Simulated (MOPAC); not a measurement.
**C7H9N (p-toluidine): PM3**

Aim: the vertical ionisation energy of C7H9N (p-toluidine) at PM3, from 2 runs. 

The results are computed with MOPAC 23.2.5.

9 further runs of the same task are left out: 9 set aside as unsound or not needed.

## Step 1: Starting point

C7H9N: 17 atoms, total charge 0, spin state singlet. SMILES: `Cc1ccc(N)cc1`. The shape was relaxed beforehand at PM3. This is one conformer, not always the lowest.

Some bond lengths: C1–C2 1.485 Å, C2–C3 1.396 Å, C3–C4 1.388 Å, C4–C5 1.402 Å, C5–N6 1.430 Å, C5–C7 1.402 Å, C2–C8 1.396 Å, C7–C8 1.388 Å, C1–H9 1.098 Å, C1–H10 1.098 Å, C1–H11 1.099 Å, C3–H12 1.096 Å, C4–H13 1.096 Å, N6–H14 0.996 Å, N6–H15 0.996 Å, C7–H16 1.096 Å. Some angles: C1–C2–C3 120.3°, C1–C2–C8 120.3°, C3–C2–C8 119.3°, C2–C3–C4 120.6°, C3–C4–C5 119.9°, C4–C5–N6 120.1°, C4–C5–C7 119.6°, N6–C5–C7 120.1°, C5–C7–C8 119.9°, C2–C8–C7 120.6°.

## Step 2: Vibrational wavenumbers at PM3

Input file run.mop:

```
PM3 FORCE THERMO SINGLET THREADS=1 AUX(PRECISION=6)
frequencies of C7H9N
Cc1ccc(N)cc1
C      1.439411 +1    -2.246639 +1     0.289099 +1
C      0.641654 +1    -1.003967 +1     0.129377 +1
C      0.794697 +1    -0.209334 +1    -1.007823 +1
C      0.041723 +1     0.944906 +1    -1.170163 +1
C     -0.883853 +1     1.319132 +1    -0.186219 +1
N     -1.737685 +1     2.447316 +1    -0.396803 +1
C     -1.036217 +1     0.526416 +1     0.959764 +1
C     -0.276963 +1    -0.625388 +1     1.109645 +1
H      1.627292 +1    -2.477868 +1     1.345975 +1
H      2.413414 +1    -2.173739 +1    -0.212654 +1
H      0.906704 +1    -3.103077 +1    -0.146707 +1
H      1.516588 +1    -0.499392 +1    -1.779703 +1
H      0.176328 +1     1.554625 +1    -2.071403 +1
H     -1.303021 +1     3.131151 +1    -0.975844 +1
H     -2.034551 +1     2.846713 +1     0.465867 +1
H     -1.753077 +1     0.805524 +1     1.740991 +1
H     -0.399534 +1    -1.243384 +1     2.006371 +1
```

Run with:

```bash
$ mopac run.mop
```

run.out:

```text
MOPAC v23.2.5
PM3 CALCULATION RESULTS
[...]
           Empirical Formula: C7 H9 N  =    17 atoms
      MOLECULAR POINT GROUP   :   Cs
[...]
 DIPOLE           X         Y         Z       TOTAL
 POINT-CHG.     0.381     0.000    -0.015     0.381
 HYBRID        -0.133    -0.007    -1.151     1.159
 SUM            0.248    -0.007    -1.166     1.192
          GRADIENT NORM =   0.01663
[...]
         ENERGY IS NOT MEANINGFULL. ZERO POINT ENERGY PRINTED
[...]
 FREQUENCY           -36.65         C  1 -- H 11         +34.3% (-99.9%)      0.0%
[...]
 FREQUENCY           123.58         C  1 -- C  2         +20.8% (419.5%)      0.0%
[...]
 FREQUENCY          3076.79         C  1 -- H  9         +49.0% ( 72.2%)     97.0%
[...]
 FREQUENCY          3170.31         C  1 -- H  9         +35.0% ( 56.9%)     97.4%
[...]
 FREQUENCY          3410.31         N  6 -- H 14         +49.5% ( 72.9%)     96.8%
[...]
 FREQUENCY          3531.63         N  6 -- H 15         +49.8% ( 68.7%)     98.6%
[...]
   TEMP. (K)   PARTITION FUNCTION   H.O.F.    ENTHALPY  HEAT CAPACITY ENTROPY
                                   KCAL/MOL   CAL/MOLE    CAL/K/MOL  CAL/K/MOL
 298.00  VIB.     0.7184D+02                  3045.6530    22.7019    18.7146
         ROT.     0.2852D+06                   888.2803     2.9808    27.9419
         INT.     0.2049D+08                  3933.9333    25.6827    46.6565
         TRA.     0.1072D+28                  1480.4672     4.9680    39.9218
         TOT.                       11.917    5414.4005    30.6507    86.5782
 200.00  VIB.     0.1415D+02                  1260.6699    13.8593    11.5683
         ROT.     0.1568D+06                   596.1613     2.9808    26.7532
[...]
           FORCE CONSTANT IN CARTESIAN COORDINATES (Millidynes/A)
    ATOM   CHEMICAL       X               Y               Z
   NUMBER   SYMBOL  FORCE CONSTANT  FORCE CONSTANT  FORCE CONSTANT
      1       C        9.013437        8.503863        7.957531
      2       C       12.442731       12.046361        2.675149
      3       C       12.342867       11.879969        2.317664
      4       C       12.333263       11.728639        2.238617
      5       C       12.150957       12.208050        2.517037
      6       N        9.206939       10.320822        3.515536
      7       C       12.333241       11.729082        2.238196
      8       C       12.342867       11.880344        2.317289
      9       H        1.300535        3.793079        1.648011
     10       H        1.300244        3.758521        1.682860
[...]
 * JOB ENDED NORMALLY *
[...]
```

Run time: 0.48 s. Hardware: 1 thread of Intel Xeon Platinum 8259CL at 2.50GHz (Skylake/Cascade Lake), shared host.

## Step 3: The doublet cation: a single-point energy at PM3

Input file mol.mop:

```
PM3 DOUBLET 1SCF DISP CHARGE=1 AUX(PRECISION=6) THREADS=1


C      1.439411 +1    -2.246639 +1     0.289099 +1
C      0.641654 +1    -1.003967 +1     0.129377 +1
C      0.794697 +1    -0.209334 +1    -1.007823 +1
C      0.041723 +1     0.944906 +1    -1.170163 +1
C     -0.883853 +1     1.319132 +1    -0.186219 +1
N     -1.737685 +1     2.447316 +1    -0.396803 +1
C     -1.036217 +1     0.526416 +1     0.959764 +1
C     -0.276963 +1    -0.625388 +1     1.109645 +1
H      1.627292 +1    -2.477868 +1     1.345975 +1
H      2.413414 +1    -2.173739 +1    -0.212654 +1
H      0.906704 +1    -3.103077 +1    -0.146707 +1
H      1.516588 +1    -0.499392 +1    -1.779703 +1
H      0.176328 +1     1.554625 +1    -2.071403 +1
H     -1.303021 +1     3.131151 +1    -0.975844 +1
H     -2.034551 +1     2.846713 +1     0.465867 +1
H     -1.753077 +1     0.805524 +1     1.740991 +1
H     -0.399534 +1    -1.243384 +1     2.006371 +1
```

Run with:

```bash
$ mopac mol.mop
```

mol.out:

```text
MOPAC v23.2.5
PM3 CALCULATION RESULTS
[...]
           Empirical Formula: C7 H9 N  =    17 atoms
      MOLECULAR POINT GROUP   :   Cs
[...]
     SCF FIELD WAS ACHIEVED
[...]
                              SUM =        197.08931 KCAL/MOL = FINAL HEAT OF FORMATION
          TOTAL ENERGY            =      -1122.44428 EV
          ELECTRONIC ENERGY       =      -5300.22837 EV
          CORE-CORE REPULSION     =       4177.78409 EV
          COSMO AREA              =        151.65 SQUARE ANGSTROMS
          COSMO VOLUME            =        144.92 CUBIC ANGSTROMS
          IONIZATION POTENTIAL    =         14.312943 EV
          ALPHA SOMO LUMO (EV)    =        -14.313 -5.210
          BETA  SOMO LUMO (EV)    =        -14.825 -7.577
          NO. OF ALPHA ELECTRONS  =         21
          NO. OF BETA  ELECTRONS  =         20
          MOLECULAR WEIGHT        =        107.1548         POINT GROUP:  Cs
[...]
                             CARTESIAN COORDINATES
   1    C        1.439411000    -2.246639000     0.289099000
   2    C        0.641654000    -1.003967000     0.129377000
   3    C        0.794697000    -0.209334000    -1.007823000
   4    C        0.041723000     0.944906000    -1.170163000
   5    C       -0.883853000     1.319132000    -0.186219000
   6    N       -1.737685000     2.447316000    -0.396803000
   7    C       -1.036217000     0.526416000     0.959764000
   8    C       -0.276963000    -0.625388000     1.109645000
   9    H        1.627292000    -2.477868000     1.345975000
  10    H        2.413414000    -2.173739000    -0.212654000
  11    H        0.906704000    -3.103077000    -0.146707000
  12    H        1.516588000    -0.499392000    -1.779703000
  13    H        0.176328000     1.554625000    -2.071403000
[...]
              NET ATOMIC CHARGES AND DIPOLE CONTRIBUTIONS
  ATOM NO.   TYPE          CHARGE      No. of ELECS.   s-Pop       p-Pop
    1          C          -0.104052        4.1041     1.12990     2.97415
    2          C           0.061050        3.9389     1.19122     2.74773
    3          C          -0.072781        4.0728     1.18659     2.88619
    4          C          -0.045101        4.0451     1.18223     2.86287
    5          C          -0.159349        4.1593     1.21499     2.94435
    6          N           0.505470        4.4945     1.28821     3.20632
    7          C          -0.045141        4.0451     1.18223     2.86291
    8          C          -0.072776        4.0728     1.18659     2.88618
    9          H           0.078233        0.9218     0.92177
   10          H           0.078191        0.9218     0.92181
   11          H           0.090676        0.9093     0.90932
   12          H           0.144986        0.8550     0.85501
[...]
 DIPOLE           X         Y         Z       TOTAL
 POINT-CHG.    -2.717     3.948    -0.599     4.830
 HYBRID         0.280     0.527     0.246     0.646
 SUM           -2.437     4.475    -0.353     5.108
[...]
                    (S**2)  =    0.908437
[...]
 * JOB ENDED NORMALLY *
[...]
```

Run time: 0.06 s. Hardware: 1 thread of Intel Xeon Platinum 8259CL at 2.50GHz (Skylake/Cascade Lake), shared host.

## Step 4: Outcome

Level: PM3.

| quantity | value |
| --- | --- |
| run 2, PM3: heat of formation | 11.9 kcal/mol |
| run 2, PM3: lowest harmonic wavenumber | 37i cm⁻¹ (imaginary) |
| run 2, PM3: highest harmonic wavenumber | 3532 cm⁻¹ |
| doublet cation: total energy | -41.24907 Eh |
| doublet cation: HOMO energy (over α and β) | -14.31 eV |
| doublet cation: LUMO energy (over α and β) | -7.58 eV |
| doublet cation: heat of formation | 197.1 kcal/mol |
| doublet cation: ⟨S²⟩ | 0.908 |
| vertical ionisation energy (to the doublet cation) | 8.030 eV |

The vertical ionisation energy comes to 8.03 eV (775 kJ/mol). 1 mode is imaginary (lowest 37i cm⁻¹); so small a value may be numerical noise or a very soft motion. ⟨S²⟩ (doublet cation) is 0.91 where a pure doublet has 0.75: the reference is spin-contaminated.
